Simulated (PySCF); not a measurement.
# C₅H₆F₂: core binding energies at several levels of theory, part 2 of 4

PySCF 2.14.0. Atoms count from 0. Earlier steps stand in the parts before.

## 5. Core-electron binding energies: PBE0, X2C

Job settings and geometry (Å):

```
{"job": {"kind": "xps", "xc": "PBE0"}, "charge": 0, "multiplicity": 1}
C     -1.389133    -0.236270     0.836544
C     -0.476708     0.235782    -0.275586
C      0.660540     1.183121     0.072490
C      1.647532     0.359447    -0.307948
C      0.676225    -0.717827    -0.701924
F      0.750934    -1.864563     0.010485
F      0.676086    -1.076376    -2.003146
H     -2.032929    -1.059368     0.492475
H     -2.040890     0.581957     1.178930
H     -0.807908    -0.597023     1.697786
H     -1.056141     0.561113    -1.156822
H      0.653375     2.193875     0.489315
H      2.736767     0.421177    -0.341634
```

Method: delta-SCF UKS PBE0, pcX-2 on the ionised atom, pcseg-1 elsewhere, spin-free X2C.

What it wrote:

```text
ground state, core basis on atom 0 (C), 159 functions
  cycle   1  E = -393.45391793  |g| = 6.41e-01
  cycle   2  E = -393.40291739  |g| = 8.68e-01
  cycle   3  E = -393.53172738  |g| = 7.11e-02
  cycle   4  E = -393.53264396  |g| = 2.94e-02
  cycle   5  E = -393.53283912  |g| = 6.90e-03
  cycle   6  E = -393.53284842  |g| = 3.13e-03
  cycle   7  E = -393.53285098  |g| = 7.17e-04
  cycle   8  E = -393.53285053  |g| = 1.31e-04
  E(ground) = -393.53278330 Eh
hole in C 1s of atom 0
  cycle   1  E = -382.31086261  |g| = 1.51e+00
  cycle   2  E = -381.97259012  |g| = 1.58e+00
  cycle   3  E = -382.82928613  |g| = 2.65e-01
  cycle   4  E = -382.85230295  |g| = 1.18e-01
  cycle   5  E = -382.85882132  |g| = 3.45e-02
  cycle   6  E = -382.85937362  |g| = 1.04e-02
  cycle   7  E = -382.85942988  |g| = 2.49e-03
  cycle   8  E = -382.85943516  |g| = 1.53e-03
  cycle   9  E = -382.85943589  |g| = 6.18e-04
  cycle  10  E = -382.85943650  |g| = 2.75e-04
  E(ion) = -382.85945400 Eh   <S^2> = 0.7628   hole on atom = 1.000   binding energy = 290.436 eV
ground state, core basis on atom 1 (C), 159 functions
  cycle   1  E = -393.53630882  |g| = 5.96e-02
  cycle   2  E = -393.53628912  |g| = 2.03e-02
  cycle   3  E = -393.53628920  |g| = 2.05e-02
  cycle   4  E = -393.53637964  |g| = 3.16e-03
  cycle   5  E = -393.53638186  |g| = 4.54e-04
  E(ground) = -393.53641770 Eh
hole in C 1s of atom 1
  cycle   1  E = -382.28733584  |g| = 1.53e+00
  cycle   2  E = -381.66837508  |g| = 1.82e+00
  cycle   3  E = -382.79924878  |g| = 3.41e-01
  cycle   4  E = -382.83197390  |g| = 1.90e-01
  cycle   5  E = -382.84607441  |g| = 4.13e-02
  cycle   6  E = -382.84679788  |g| = 1.53e-02
  cycle   7  E = -382.84690061  |g| = 3.76e-03
  cycle   8  E = -382.84690935  |g| = 1.78e-03
  cycle   9  E = -382.84691261  |g| = 6.12e-04
  cycle  10  E = -382.84691325  |g| = 2.32e-04
  E(ion) = -382.84697450 Eh   <S^2> = 0.7646   hole on atom = 1.000   binding energy = 290.875 eV
ground state, core basis on atom 2 (C), 159 functions
  cycle   1  E = -393.53658818  |g| = 6.08e-02
  cycle   2  E = -393.53654512  |g| = 2.47e-02
  cycle   3  E = -393.53657315  |g| = 2.20e-02
  cycle   4  E = -393.53668479  |g| = 4.11e-03
  cycle   5  E = -393.53668810  |g| = 3.16e-04
  E(ground) = -393.53670972 Eh
hole in C 1s of atom 2
  cycle   1  E = -382.28273987  |g| = 1.52e+00
  cycle   2  E = -381.62430624  |g| = 1.82e+00
  cycle   3  E = -382.77762037  |g| = 4.07e-01
  cycle   4  E = -382.83362438  |g| = 1.93e-01
  cycle   5  E = -382.85094315  |g| = 3.47e-02
  cycle   6  E = -382.85158831  |g| = 1.27e-02
  cycle   7  E = -382.85172162  |g| = 5.84e-03
  cycle   8  E = -382.85180983  |g| = 4.00e-03
  cycle   9  E = -382.85186785  |g| = 2.67e-03
  cycle  10  E = -382.85188928  |g| = 1.00e-03
  cycle  11  E = -382.85189042  |g| = 3.36e-04
  E(ion) = -382.85191476 Eh   <S^2> = 0.7994   hole on atom = 1.000   binding energy = 290.748 eV
ground state, core basis on atom 3 (C), 159 functions
  cycle   1  E = -393.53761134  |g| = 6.13e-02
  cycle   2  E = -393.53739216  |g| = 3.67e-02
  cycle   3  E = -393.53743835  |g| = 3.39e-02
  cycle   4  E = -393.53772808  |g| = 9.48e-04
  cycle   5  E = -393.53772862  |g| = 3.32e-04
  E(ground) = -393.53772435 Eh
hole in C 1s of atom 3
  cycle   1  E = -382.29588864  |g| = 1.52e+00
  cycle   2  E = -381.67724730  |g| = 1.80e+00
  cycle   3  E = -382.80439477  |g| = 3.71e-01
  cycle   4  E = -382.85093214  |g| = 1.74e-01
  cycle   5  E = -382.86323724  |g| = 3.34e-02
  cycle   6  E = -382.86374077  |g| = 9.47e-03
  cycle   7  E = -382.86380693  |g| = 4.48e-03
  cycle   8  E = -382.86384133  |g| = 2.74e-03
  cycle   9  E = -382.86385723  |g| = 1.33e-03
  cycle  10  E = -382.86386327  |g| = 6.76e-04
  cycle  11  E = -382.86386269  |g| = 2.26e-04
  E(ion) = -382.86392299 Eh   <S^2> = 0.7801   hole on atom = 1.000   binding energy = 290.449 eV
ground state, core basis on atom 4 (C), 159 functions
  cycle   1  E = -393.54477871  |g| = 6.56e-02
  cycle   2  E = -393.54469844  |g| = 3.84e-02
  cycle   3  E = -393.54488894  |g| = 2.25e-02
  cycle   4  E = -393.54497719  |g| = 3.74e-03
  cycle   5  E = -393.54497960  |g| = 3.80e-04
  E(ground) = -393.54474795 Eh
hole in C 1s of atom 4
  cycle   1  E = -382.16142590  |g| = 1.52e+00
  cycle   2  E = -381.09828303  |g| = 2.18e+00
  cycle   3  E = -382.65655374  |g| = 3.66e-01
  cycle   4  E = -382.70090257  |g| = 1.41e-01
  cycle   5  E = -382.70839285  |g| = 5.13e-02
  cycle   6  E = -382.70951924  |g| = 1.82e-02
  cycle   7  E = -382.70968587  |g| = 3.56e-03
  cycle   8  E = -382.70969531  |g| = 2.22e-03
  cycle   9  E = -382.70969976  |g| = 8.33e-04
  cycle  10  E = -382.70970102  |g| = 3.17e-04
  E(ion) = -382.70943874 Eh   <S^2> = 0.7666   hole on atom = 1.000   binding energy = 294.844 eV
ground state, core basis on atom 5 (F), 159 functions
  cycle   1  E = -393.58416164  |g| = 1.13e-01
  cycle   2  E = -393.58389600  |g| = 5.87e-02
  cycle   3  E = -393.58406086  |g| = 4.89e-02
  cycle   4  E = -393.58441543  |g| = 2.29e-03
  cycle   5  E = -393.58441613  |g| = 9.68e-04
  cycle   6  E = -393.58441647  |g| = 1.48e-04
  E(ground) = -393.58421878 Eh
hole in F 1s of atom 5
  cycle   1  E = -367.25108956  |g| = 2.60e+00
  cycle   2  E = -367.21953835  |g| = 2.10e+00
  cycle   3  E = -368.08817287  |g| = 4.22e-01
  cycle   4  E = -368.11606828  |g| = 3.04e-01
  cycle   5  E = -368.15388285  |g| = 4.10e-02
  cycle   6  E = -368.15452092  |g| = 1.78e-02
  cycle   7  E = -368.15467132  |g| = 4.05e-03
  cycle   8  E = -368.15467873  |g| = 1.31e-03
  cycle   9  E = -368.15467864  |g| = 3.76e-04
  E(ion) = -368.15420818 Eh   <S^2> = 0.7556   hole on atom = 1.000   binding energy = 691.986 eV
ground state, core basis on atom 6 (F), 159 functions
  cycle   1  E = -393.58394525  |g| = 1.27e-01
  cycle   2  E = -393.58306071  |g| = 1.04e-01
  cycle   3  E = -393.58442612  |g| = 4.33e-02
  cycle   4  E = -393.58471442  |g| = 3.05e-03
  cycle   5  E = -393.58471520  |g| = 7.88e-04
  cycle   6  E = -393.58471549  |g| = 2.03e-04
  E(ground) = -393.58475316 Eh
hole in F 1s of atom 6
  cycle   1  E = -367.25161655  |g| = 2.60e+00
  cycle   2  E = -367.21599616  |g| = 2.10e+00
  cycle   3  E = -368.08567592  |g| = 4.28e-01
  cycle   4  E = -368.11443417  |g| = 3.08e-01
  cycle   5  E = -368.15366155  |g| = 4.23e-02
  cycle   6  E = -368.15435302  |g| = 1.81e-02
  cycle   7  E = -368.15450949  |g| = 4.16e-03
  cycle   8  E = -368.15451631  |g| = 1.21e-03
  cycle   9  E = -368.15451737  |g| = 3.80e-04
  E(ion) = -368.15458096 Eh   <S^2> = 0.7556   hole on atom = 1.000   binding energy = 691.990 eV
```

Run time: 73 s. Hardware: 1 thread of Arm Neoverse V1, shared host; peak memory 0.63 GiB.

The holes in one table. −ε is the ground-state orbital energy:

```csv
hole,stands for,environment,ΔSCF (eV),−ε (eV),⟨S²⟩
C1s on C0,C0,methyl carbon,290.44,278.4,0.763
C1s on C1,C1,allylic sp3 CH,290.87,279.1,0.765
C1s on C2,C2,alkene CH,290.75,279.3,0.799
C1s on C3,C3,alkene CH,290.45,278.9,0.780
C1s on C4,C4,allylic fully substituted sp3 carbon bonded to 2 F,294.84,282.8,0.767
F1s on F5,F5,fluorine of a CF2 group,691.99,674.8,0.756
F1s on F6,F6,fluorine of a CF2 group,691.99,674.8,0.756
```

## 6. X-ray photoelectron lines: PBE, X2C

Same as in step 5 but for these lines:

```diff
@@ -1,2 +1,2 @@
-{"job": {"kind": "xps", "xc": "PBE0"}, "charge": 0, "multiplicity": 1}
+{"job": {"kind": "xps", "xc": "PBE"}, "charge": 0, "multiplicity": 1}
 C     -1.389133    -0.236270     0.836544
```

With the program's defaults for keys left out, this is: delta-SCF UKS PBE, pcX-2 on the ionised atom, pcseg-1 elsewhere, spin-free X2C.

What it wrote:

```text
ground state, core basis on atom 0 (C), 159 functions
  cycle   1  E = -393.41825411  |g| = 6.96e-01
  cycle   2  E = -393.25806510  |g| = 1.17e+00
  cycle   3  E = -393.51499398  |g| = 1.22e-01
  cycle   4  E = -393.51792153  |g| = 4.83e-02
  cycle   5  E = -393.51835015  |g| = 2.22e-02
  cycle   6  E = -393.51847016  |g| = 7.00e-03
  cycle   7  E = -393.51847996  |g| = 2.01e-03
  cycle   8  E = -393.51848130  |g| = 2.99e-04
  E(ground) = -393.51837512 Eh
hole in C 1s of atom 0
  cycle   1  E = -382.30958619  |g| = 1.52e+00
  cycle   2  E = -381.33014421  |g| = 2.03e+00
  cycle   3  E = -382.78282062  |g| = 4.06e-01
  cycle   4  E = -382.79791821  |g| = 3.39e-01
  cycle   5  E = -382.85437687  |g| = 1.01e-01
  cycle   6  E = -382.85926711  |g| = 3.43e-02
  cycle   7  E = -382.85982405  |g| = 7.17e-03
  cycle   8  E = -382.85984080  |g| = 3.16e-03
  cycle   9  E = -382.85984432  |g| = 1.07e-03
  cycle  10  E = -382.85984522  |g| = 2.47e-04
  E(ion) = -382.85985075 Eh   <S^2> = 0.7604   hole on atom = 1.000   binding energy = 290.033 eV
ground state, core basis on atom 1 (C), 159 functions
  cycle   1  E = -393.52072580  |g| = 7.38e-02
  cycle   2  E = -393.52056296  |g| = 3.33e-02
  cycle   3  E = -393.52035859  |g| = 4.45e-02
  cycle   4  E = -393.52078583  |g| = 1.07e-02
  cycle   5  E = -393.52081315  |g| = 1.75e-03
  cycle   6  E = -393.52081421  |g| = 3.55e-04
  E(ground) = -393.52084239 Eh
hole in C 1s of atom 1
  cycle   1  E = -382.28738170  |g| = 1.54e+00
  cycle   2  E = -380.83947680  |g| = 2.35e+00
  cycle   3  E = -382.73621850  |g| = 5.17e-01
  cycle   4  E = -382.75659610  |g| = 4.51e-01
  cycle   5  E = -382.84213936  |g| = 1.13e-01
  cycle   6  E = -382.84719584  |g| = 5.65e-02
  cycle   7  E = -382.84855202  |g| = 9.42e-03
  cycle   8  E = -382.84859202  |g| = 2.70e-03
  cycle   9  E = -382.84859546  |g| = 6.63e-04
  cycle  10  E = -382.84859536  |g| = 3.25e-04
  E(ion) = -382.84864717 Eh   <S^2> = 0.7616   hole on atom = 1.000   binding energy = 290.405 eV
ground state, core basis on atom 2 (C), 159 functions
  cycle   1  E = -393.52125059  |g| = 7.54e-02
  cycle   2  E = -393.52090564  |g| = 4.41e-02
  cycle   3  E = -393.52059038  |g| = 5.58e-02
  cycle   4  E = -393.52131929  |g| = 1.51e-02
  cycle   5  E = -393.52137986  |g| = 1.05e-03
  cycle   6  E = -393.52137982  |g| = 3.92e-04
  E(ground) = -393.52138986 Eh
hole in C 1s of atom 2
  cycle   1  E = -382.28387937  |g| = 1.53e+00
  cycle   2  E = -380.63894355  |g| = 2.39e+00
  cycle   3  E = -382.71511929  |g| = 5.88e-01
  cycle   4  E = -382.79962005  |g| = 4.01e-01
  cycle   5  E = -382.84702609  |g| = 1.18e-01
  cycle   6  E = -382.85218653  |g| = 3.77e-02
  cycle   7  E = -382.85284268  |g| = 1.23e-02
  cycle   8  E = -382.85291838  |g| = 4.51e-03
  cycle   9  E = -382.85293355  |g| = 1.19e-03
  cycle  10  E = -382.85293630  |g| = 6.25e-04
  cycle  11  E = -382.85293679  |g| = 2.88e-04
  E(ion) = -382.85294015 Eh   <S^2> = 0.7790   hole on atom = 1.000   binding energy = 290.303 eV
ground state, core basis on atom 3 (C), 159 functions
  cycle   1  E = -393.52206843  |g| = 7.60e-02
  cycle   2  E = -393.52115183  |g| = 6.41e-02
  cycle   3  E = -393.52088595  |g| = 7.08e-02
  cycle   4  E = -393.52221709  |g| = 5.52e-03
  cycle   5  E = -393.52222352  |g| = 1.00e-03
  cycle   6  E = -393.52222167  |g| = 2.64e-04
  E(ground) = -393.52220432 Eh
hole in C 1s of atom 3
  cycle   1  E = -382.29614260  |g| = 1.53e+00
  cycle   2  E = -380.83551402  |g| = 2.31e+00
  cycle   3  E = -382.74983665  |g| = 5.10e-01
  cycle   4  E = -382.81638527  |g| = 3.49e-01
  cycle   5  E = -382.86099737  |g| = 8.82e-02
  cycle   6  E = -382.86378189  |g| = 3.04e-02
  cycle   7  E = -382.86420852  |g| = 6.49e-03
  cycle   8  E = -382.86422754  |g| = 2.94e-03
  cycle   9  E = -382.86423238  |g| = 1.09e-03
  cycle  10  E = -382.86423252  |g| = 7.16e-04
  cycle  11  E = -382.86423288  |g| = 2.43e-04
  E(ion) = -382.86429982 Eh   <S^2> = 0.7708   hole on atom = 1.000   binding energy = 290.016 eV
ground state, core basis on atom 4 (C), 159 functions
  cycle   1  E = -393.52883666  |g| = 8.05e-02
  cycle   2  E = -393.52835557  |g| = 6.31e-02
  cycle   3  E = -393.52876564  |g| = 4.26e-02
  cycle   4  E = -393.52906865  |g| = 8.86e-03
  cycle   5  E = -393.52908648  |g| = 1.95e-03
  cycle   6  E = -393.52908713  |g| = 6.50e-04
  cycle   7  E = -393.52908721  |g| = 3.65e-05
  E(ground) = -393.52878647 Eh
hole in C 1s of atom 4
  cycle   1  E = -382.16710799  |g| = 1.53e+00
  cycle   2  E = -378.22675221  |g| = 3.23e+00
  cycle   3  E = -382.48540114  |g| = 7.05e-01
  cycle   4  E = -382.55764648  |g| = 6.32e-01
  cycle   5  E = -382.70628535  |g| = 1.54e-01
  cycle   6  E = -382.71151584  |g| = 1.04e-01
  cycle   7  E = -382.71693189  |g| = 2.40e-02
  cycle   8  E = -382.71718663  |g| = 5.80e-03
  cycle   9  E = -382.71720044  |g| = 1.86e-03
  cycle  10  E = -382.71720189  |g| = 9.46e-04
  cycle  11  E = -382.71720186  |g| = 4.36e-04
  E(ion) = -382.71686340 Eh   <S^2> = 0.7629   hole on atom = 1.000   binding energy = 294.207 eV
ground state, core basis on atom 5 (F), 159 functions
  cycle   1  E = -393.56878718  |g| = 1.42e-01
  cycle   2  E = -393.56762010  |g| = 1.01e-01
  cycle   3  E = -393.56790611  |g| = 9.12e-02
  cycle   4  E = -393.56915932  |g| = 8.88e-03
  cycle   5  E = -393.56917645  |g| = 1.96e-03
  cycle   6  E = -393.56917819  |g| = 7.79e-04
  cycle   7  E = -393.56917878  |g| = 1.14e-04
  E(ground) = -393.56895314 Eh
hole in F 1s of atom 5
  cycle   1  E = -367.24300402  |g| = 2.62e+00
  cycle   2  E = -366.50469587  |g| = 2.59e+00
  cycle   3  E = -367.86768643  |g| = 7.92e-01
  cycle   4  E = -367.99231939  |g| = 5.85e-01
  cycle   5  E = -368.13649882  |g| = 1.63e-01
  cycle   6  E = -368.14814542  |g| = 6.93e-02
  cycle   7  E = -368.15029673  |g| = 2.44e-02
  cycle   8  E = -368.15053893  |g| = 3.45e-03
  cycle   9  E = -368.15054320  |g| = 1.00e-03
  cycle  10  E = -368.15054298  |g| = 2.10e-04
  E(ion) = -368.14993002 Eh   <S^2> = 0.7545   hole on atom = 1.000   binding energy = 691.687 eV
ground state, core basis on atom 6 (F), 159 functions
  cycle   1  E = -393.56879579  |g| = 1.48e-01
  cycle   2  E = -393.56679863  |g| = 1.30e-01
  cycle   3  E = -393.56824234  |g| = 8.77e-02
  cycle   4  E = -393.56944405  |g| = 7.14e-03
  cycle   5  E = -393.56945280  |g| = 2.66e-03
  cycle   6  E = -393.56945431  |g| = 9.27e-04
  cycle   7  E = -393.56945535  |g| = 1.74e-04
  E(ground) = -393.56947253 Eh
hole in F 1s of atom 6
  cycle   1  E = -367.24345462  |g| = 2.62e+00
  cycle   2  E = -366.49435911  |g| = 2.59e+00
  cycle   3  E = -367.85981445  |g| = 7.99e-01
  cycle   4  E = -367.98497179  |g| = 5.94e-01
  cycle   5  E = -368.13565886  |g| = 1.66e-01
  cycle   6  E = -368.14786458  |g| = 6.98e-02
  cycle   7  E = -368.15003175  |g| = 2.49e-02
  cycle   8  E = -368.15027799  |g| = 3.09e-03
  cycle   9  E = -368.15028070  |g| = 1.09e-03
  cycle  10  E = -368.15028161  |g| = 1.97e-04
  E(ion) = -368.15034476 Eh   <S^2> = 0.7545   hole on atom = 1.000   binding energy = 691.690 eV
```

Wall time 39 s (1 thread of Arm Neoverse V1, shared host); peak memory 0.62 GiB.

Binding energies by hole, beside the orbital energy of the ground state; the difference holds orbital relaxation and, for a density functional, its self-interaction error:

```csv
hole,stands for,environment,ΔSCF (eV),−ε (eV),⟨S²⟩
C1s on C0,C0,methyl carbon,290.03,269.1,0.760
C1s on C1,C1,allylic sp3 CH,290.41,269.8,0.762
C1s on C2,C2,alkene CH,290.30,269.9,0.779
C1s on C3,C3,alkene CH,290.02,269.6,0.771
C1s on C4,C4,allylic fully substituted sp3 carbon bonded to 2 F,294.21,273.3,0.763
F1s on F5,F5,fluorine of a CF2 group,691.69,660.7,0.755
F1s on F6,F6,fluorine of a CF2 group,691.69,660.7,0.755
```

(Continued in part 3 of 4.)
